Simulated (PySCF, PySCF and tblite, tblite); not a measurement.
# C5H11NSe: a path driven as ring inversion, and NMR exchange, part 4 of 4

PySCF and tblite. Atoms count from 0. Earlier steps stand in the parts before.

### Step 23. Single-point energy, saddle of leg 3: PBE0/6-311G**

Job settings and geometry (Å):

```
{"job": {"kind": "sp", "xc": "PBE0", "basis": "6-311G**", "pop": false}, "charge": 0, "multiplicity": 1}
C      2.024573    -0.471011    -0.033881
N      0.619524    -0.308668    -0.325417
C      0.293332     1.074517    -0.676234
C     -1.006060     1.605981    -0.096659
Se    -2.527230     0.433666    -0.505567
C     -1.609508    -1.223386     0.064631
C     -0.245021    -0.927105     0.659170
H      2.247011    -1.531289     0.079572
H      2.341823     0.054851     0.881584
H      2.603729    -0.087918    -0.873071
H      1.097070     1.749659    -0.342809
H      0.243875     1.132268    -1.771200
H     -1.239499     2.576320    -0.535945
H     -0.954989     1.719484     0.987676
H     -1.501430    -1.847136    -0.822856
H     -2.251375    -1.725084     0.789695
H     -0.343015    -0.339653     1.588438
H      0.207189    -1.885494     0.932875
```

Output:

```text
coarse grid: 65544 points
cycle   1  E = -2652.8248288965  dE = -2.093e+00  |g| = 1.692e+00  |ddm| = 3.348e+00
cycle   2  E = -2652.8286063845  dE = -3.777e-03  |g| = 7.286e-01  |ddm| = 7.609e-01
cycle   3  E = -2652.8511468127  dE = -2.254e-02  |g| = 3.998e-01  |ddm| = 6.448e-01
cycle   4  E = -2652.8728570145  dE = -2.171e-02  |g| = 8.293e-02  |ddm| = 3.497e-01
cycle   5  E = -2652.8745638778  dE = -1.707e-03  |g| = 8.553e-03  |ddm| = 8.190e-02
cycle   6  E = -2652.8745775095  dE = -1.363e-05  |g| = 2.439e-03  |ddm| = 1.009e-02
cycle   7  E = -2652.8745791747  dE = -1.665e-06  |g| = 4.283e-04  |ddm| = 3.247e-03
final grid: 139200 points
cycle   8  E = -2652.8745997489  dE = -8.893e-08  |g| = 4.374e-04  |ddm| = 2.435e-03
cycle   9  E = -2652.8745997191  dE =  2.984e-08  |g| = 5.704e-04  |ddm| = 1.028e-03
cycle  10  E = -2652.8745997985  dE = -7.937e-08  |g| = 6.993e-05  |ddm| = 5.377e-04
cycle  11  E = -2652.8745997994  dE = -9.368e-10  |g| = 1.038e-05  |ddm| = 6.709e-05
converged SCF energy = -2652.8745997994
```

Run time: 17 s. Hardware: 1 thread of Intel Xeon Platinum 8488C, shared host; peak memory 0.79 GiB.

Key values: HOMO -5.84 eV, LUMO 0.54 eV; dipole 2.14 D.

Single-point energy, minimum 3: PBE0/6-311G**:

Job settings and geometry (Å):

```
{"job": {"kind": "sp", "xc": "PBE0", "basis": "6-311G**", "pop": false}, "charge": 0, "multiplicity": 1}
C      1.966836    -0.216245     0.289796
N      0.695238    -0.399276    -0.373783
C      0.146487     0.823386    -0.934856
C     -0.747620     1.626875     0.003155
Se    -2.457209     0.667345     0.257924
C     -1.650893    -1.114156    -0.035245
C     -0.227061    -1.129425     0.482423
H      2.355003    -1.194238     0.573249
H      1.900805     0.403431     1.198192
H      2.669779     0.246096    -0.401075
H      0.982600     1.448892    -1.257789
H     -0.428319     0.563169    -1.831889
H     -0.990519     2.599243    -0.424511
H     -0.282732     1.772652     0.979796
H     -1.690687    -1.350153    -1.098741
H     -2.268755    -1.823707     0.514785
H     -0.222229    -0.737349     1.517103
H      0.128903    -2.166008     0.526118
```

Output:

```text
coarse grid: 65544 points
cycle   1  E = -2652.8277098744  dE = -2.092e+00  |g| = 1.691e+00  |ddm| = 3.362e+00
cycle   2  E = -2652.8331475447  dE = -5.438e-03  |g| = 7.215e-01  |ddm| = 7.197e-01
cycle   3  E = -2652.8543954221  dE = -2.125e-02  |g| = 3.944e-01  |ddm| = 5.854e-01
cycle   4  E = -2652.8747338389  dE = -2.034e-02  |g| = 7.948e-02  |ddm| = 3.265e-01
cycle   5  E = -2652.8763637692  dE = -1.630e-03  |g| = 8.685e-03  |ddm| = 7.772e-02
cycle   6  E = -2652.8763783694  dE = -1.460e-05  |g| = 2.273e-03  |ddm| = 9.806e-03
cycle   7  E = -2652.8763797769  dE = -1.407e-06  |g| = 4.901e-04  |ddm| = 2.921e-03
final grid: 139200 points
cycle   8  E = -2652.8763754867  dE = -5.644e-08  |g| = 5.774e-04  |ddm| = 2.214e-03
cycle   9  E = -2652.8763754119  dE =  7.471e-08  |g| = 7.863e-04  |ddm| = 1.159e-03
cycle  10  E = -2652.8763755690  dE = -1.571e-07  |g| = 6.590e-05  |ddm| = 6.779e-04
cycle  11  E = -2652.8763755700  dE = -1.019e-09  |g| = 1.122e-05  |ddm| = 6.404e-05
cycle  12  E = -2652.8763755701  dE = -2.819e-11  |g| = 4.324e-06  |ddm| = 1.268e-05
converged SCF energy = -2652.8763755701
```

Wall time 18 s (1 thread of Intel Xeon Platinum 8488C, shared host); peak memory 0.79 GiB.

This run: HOMO -5.92 eV, LUMO 0.46 eV; dipole 1.64 D.

### Step 24. Single-point energy, minimum 4: PBE0/6-311G**

Job settings and geometry (Å):

```
{"job": {"kind": "sp", "xc": "PBE0", "basis": "6-311G**", "pop": false}, "charge": 0, "multiplicity": 1}
C      1.703960    -0.003567     0.720028
N      0.810391    -0.430715    -0.336532
C      0.222817     0.665956    -1.072056
C     -0.562571     1.687071    -0.240238
Se    -1.701861     0.798684     1.115924
C     -1.598357    -0.967214     0.254922
C     -0.155694    -1.442921     0.077164
H      2.274993    -0.866099     1.063115
H      1.192558     0.441870     1.584801
H      2.401028     0.726833     0.310953
H      1.034231     1.200277    -1.579368
H     -0.419340     0.236150    -1.844535
H     -1.205633     2.291385    -0.881801
H      0.107749     2.346526     0.311987
H     -2.117043    -0.877259    -0.701482
H     -2.155284    -1.654419     0.891981
H      0.195497    -1.885091     1.011141
H     -0.158692    -2.233842    -0.687436
```

Output:

```text
coarse grid: 65544 points
cycle   1  E = -2652.8240810074  dE = -2.102e+00  |g| = 1.693e+00  |ddm| = 3.362e+00
cycle   2  E = -2652.8287599117  dE = -4.679e-03  |g| = 7.298e-01  |ddm| = 7.286e-01
cycle   3  E = -2652.8512620011  dE = -2.250e-02  |g| = 3.967e-01  |ddm| = 6.101e-01
cycle   4  E = -2652.8719127467  dE = -2.065e-02  |g| = 7.496e-02  |ddm| = 3.396e-01
cycle   5  E = -2652.8733730098  dE = -1.460e-03  |g| = 8.775e-03  |ddm| = 7.880e-02
cycle   6  E = -2652.8733885681  dE = -1.556e-05  |g| = 2.098e-03  |ddm| = 9.741e-03
cycle   7  E = -2652.8733897398  dE = -1.172e-06  |g| = 5.384e-04  |ddm| = 2.752e-03
final grid: 139200 points
cycle   8  E = -2652.8733986460  dE = -2.135e-07  |g| = 6.777e-04  |ddm| = 3.613e-03
cycle   9  E = -2652.8733985580  dE =  8.808e-08  |g| = 9.378e-04  |ddm| = 1.346e-03
cycle  10  E = -2652.8733987410  dE = -1.831e-07  |g| = 6.736e-05  |ddm| = 7.794e-04
cycle  11  E = -2652.8733987420  dE = -9.145e-10  |g| = 1.353e-05  |ddm| = 5.251e-05
converged SCF energy = -2652.8733987420
```

It took 16 s on 1 thread of Intel Xeon Platinum 8488C, shared host; peak memory 0.79 GiB.

In short: HOMO -5.68 eV, LUMO 0.45 eV; dipole 1.03 D.

Single-point energy, saddle of leg 5: PBE0/6-311G**:

Job settings and geometry (Å):

```
{"job": {"kind": "sp", "xc": "PBE0", "basis": "6-311G**", "pop": false}, "charge": 0, "multiplicity": 1}
C      1.547587    -0.023280     0.850089
N      0.835358    -0.406861    -0.349284
C      0.344279     0.705875    -1.131452
C     -0.504733     1.732324    -0.382150
Se    -1.789370     0.901979     0.881373
C     -1.504628    -1.030109     0.506629
C     -0.165595    -1.429521    -0.148721
H      2.044658    -0.905289     1.253650
H      0.906043     0.401472     1.634725
H      2.307158     0.710565     0.583688
H      1.211256     1.230449    -1.550925
H     -0.228674     0.287302    -1.963258
H     -1.079132     2.338486    -1.083179
H      0.119847     2.387616     0.226767
H     -2.340627    -1.337322    -0.122882
H     -1.620993    -1.497461     1.485292
H      0.297350    -2.218926     0.448349
H     -0.379783    -1.847298    -1.138711
```

Output:

```text
coarse grid: 65544 points
cycle   1  E = -2652.8219581261  dE = -2.118e+00  |g| = 1.692e+00  |ddm| = 3.368e+00
cycle   2  E = -2652.8284572883  dE = -6.499e-03  |g| = 7.212e-01  |ddm| = 7.072e-01
cycle   3  E = -2652.8497990974  dE = -2.134e-02  |g| = 3.893e-01  |ddm| = 5.844e-01
cycle   4  E = -2652.8689107114  dE = -1.911e-02  |g| = 7.207e-02  |ddm| = 3.317e-01
cycle   5  E = -2652.8702743604  dE = -1.364e-03  |g| = 8.283e-03  |ddm| = 7.803e-02
cycle   6  E = -2652.8702876659  dE = -1.331e-05  |g| = 1.970e-03  |ddm| = 9.086e-03
cycle   7  E = -2652.8702887202  dE = -1.054e-06  |g| = 4.418e-04  |ddm| = 2.738e-03
final grid: 139200 points
cycle   8  E = -2652.8703704758  dE = -1.708e-07  |g| = 4.342e-04  |ddm| = 2.870e-03
cycle   9  E = -2652.8703704591  dE =  1.673e-08  |g| = 5.098e-04  |ddm| = 8.255e-04
cycle  10  E = -2652.8703705213  dE = -6.221e-08  |g| = 5.161e-05  |ddm| = 4.280e-04
cycle  11  E = -2652.8703705217  dE = -4.620e-10  |g| = 1.426e-05  |ddm| = 5.147e-05
converged SCF energy = -2652.8703705217
```

Run time: 17 s. Hardware: 1 thread of Intel Xeon Platinum 8488C, shared host; peak memory 0.79 GiB.

This run: HOMO -5.74 eV, LUMO 0.58 eV; dipole 1.15 D.

### Step 25. Second level: PBE0/6-311G** + D3(BJ)

Job settings and geometry (Å):

```
{"job": {"smiles": "CN1CC[Se]CC1", "charge": 0, "mult": 1, "motion": "ring", "what": "6-membered ring", "atoms": [1, 2, 3, 4, 5, 6], "ring": [1, 2, 3, 4, 5, 6], "study": "path", "level": {"kind": "nmr", "xc": "PBE0", "basis": "6-311G**", "wide": true}, "fields": [90, 250, 700], "first": 3, "seed": 747, "kind": "pathvar"}, "charge": 0, "multiplicity": 1}
C      2.030829    -0.416803    -0.266197
N      0.599034    -0.211647    -0.327447
C      0.260541     1.191533    -0.164425
C     -1.168161     1.486232    -0.584283
Se    -2.449281     0.609409     0.617098
C     -1.583183    -1.132195     0.352060
C     -0.094548    -1.047820     0.636822
H      2.248253    -1.467343    -0.454019
H      2.462008    -0.137014     0.707742
H      2.509452     0.178607    -1.042476
H      0.415125     1.526327     0.878873
H      0.930011     1.772631    -0.806352
H     -1.358017     1.110428    -1.590804
H     -1.370190     2.556633    -0.546197
H     -1.759996    -1.427921    -0.683123
H     -2.067110    -1.839474     1.025540
H      0.063436    -0.688373     1.671331
H      0.323036    -2.056892     0.564203
```

Output:

```text
stationary points (kcal/mol above the start)
  n  kind          group   xTB      DFT    lowest mode
  0  minimum      Cs       0.00     0.00     101.5
  1  saddle       C1       7.70     9.54    -142.7
  2  intermediate C1       3.87     8.19      69.2
  3  intermediate C1       3.87     8.12      69.3
  4  saddle       C1       5.50     6.92     -68.8
  5  intermediate C1       3.00     5.57      80.2
  6  intermediate C1       4.76     7.13      77.9
  7  saddle       C1       6.58     9.11    -122.1
  8  minimum      Cs       0.01     1.64     102.1

GFN2-xTB energies: T/K, barrier G, reaction G (kcal/mol), k forward, k back (1/s)
 150.00     7.58     0.19         53       99.4
 200.00     7.61     0.20   3.56e+04   5.84e+04
 250.00     7.66     0.21   1.71e+06    2.6e+06
 298.15     7.74     0.22   2.03e+07   2.94e+07
 350.00     7.83     0.23   1.34e+08   1.87e+08
 400.00     7.95     0.24   5.11e+08   6.93e+08
 500.00     8.22     0.26   3.26e+09   4.24e+09

revPBE/pcSseg-1 + D3(BJ) energies: T/K, barrier G, reaction G (kcal/mol), k forward, k back (1/s)
 150.00     9.47     1.48     0.0954       13.5
 200.00     9.50     1.48        320   1.34e+04
 250.00     9.55     1.50   4.05e+04   8.23e+05
 298.15     9.63     1.51   9.02e+05   1.15e+07
 350.00     9.73     1.52    9.6e+06   8.53e+07
 400.00     9.84     1.53   5.18e+07   3.55e+08
 500.00    10.11     1.55   5.34e+08   2.53e+09

PBE0/6-311G** + D3(BJ) energies: T/K, barrier G, reaction G (kcal/mol), k forward, k back (1/s)
 150.00     9.43     1.81     0.0747       32.7
 200.00     9.45     1.82        230   2.26e+04
 250.00     9.51     1.83   2.84e+04   1.14e+06
 298.15     9.58     1.84   6.32e+05   1.42e+07
 350.00     9.68     1.86   6.83e+06   9.86e+07
 400.00     9.79     1.87   3.76e+07   3.94e+08
 500.00    10.06     1.89   4.03e+08   2.69e+09
```

Run time: 9 min. Hardware: 1 thread of Intel Xeon Platinum 8488C, shared host; peak memory 1 GiB. This counts the runs that the step sums up.

Barriers by level (kcal/mol; entropies in cal/(mol K)). Zero-point and thermal terms come from xTB in every row. ΔG‡ leaves symmetry out; the rate counts equivalent paths (a factor of 2) and all 3 saddles; effective ΔG‡, where given, is the barrier that would give that rate by Eyring's equation alone:

```csv
level,ΔE‡,with zero-point,ΔH‡,ΔS‡,ΔG‡ (298 K),ΔE of reaction,k at 298 K (1/s),effective ΔG‡
GFN2-xTB,7.70,7.62,7.36,-1.3,7.74,0.01,2e+07,7.48
revPBE/pcSseg-1 + D3(BJ),9.59,9.52,9.25,-1.3,9.63,1.30,9e+05,9.33
PBE0/6-311G** + D3(BJ),9.54,9.47,9.20,-1.3,9.58,1.64,6.3e+05,9.54
```

### Step 26. What came out

What follows sums up all 4 parts.

| quantity | value |
| --- | --- |
| barrier (revPBE/pcSseg-1 + D3(BJ)) | ΔE‡ 9.6, ΔG‡(298 K) 9.6 kcal/mol |
| barrier (GFN2-xTB) | ΔE‡ 7.7 kcal/mol |
| rate at 298 K | 9e+05 s⁻¹ |
| end of the path | 1.3 kcal/mol from the start (xTB finds it level with the start) |

**Reading.** The barrier is 9.6 kcal/mol at the DFT level (xTB: 7.7); with thermal terms and the count of paths the DFT value gives a rate of 9e+05 s⁻¹ at 298 K. An error of 1.4 kcal/mol changes that rate tenfold. Low legs of the path were not refined.
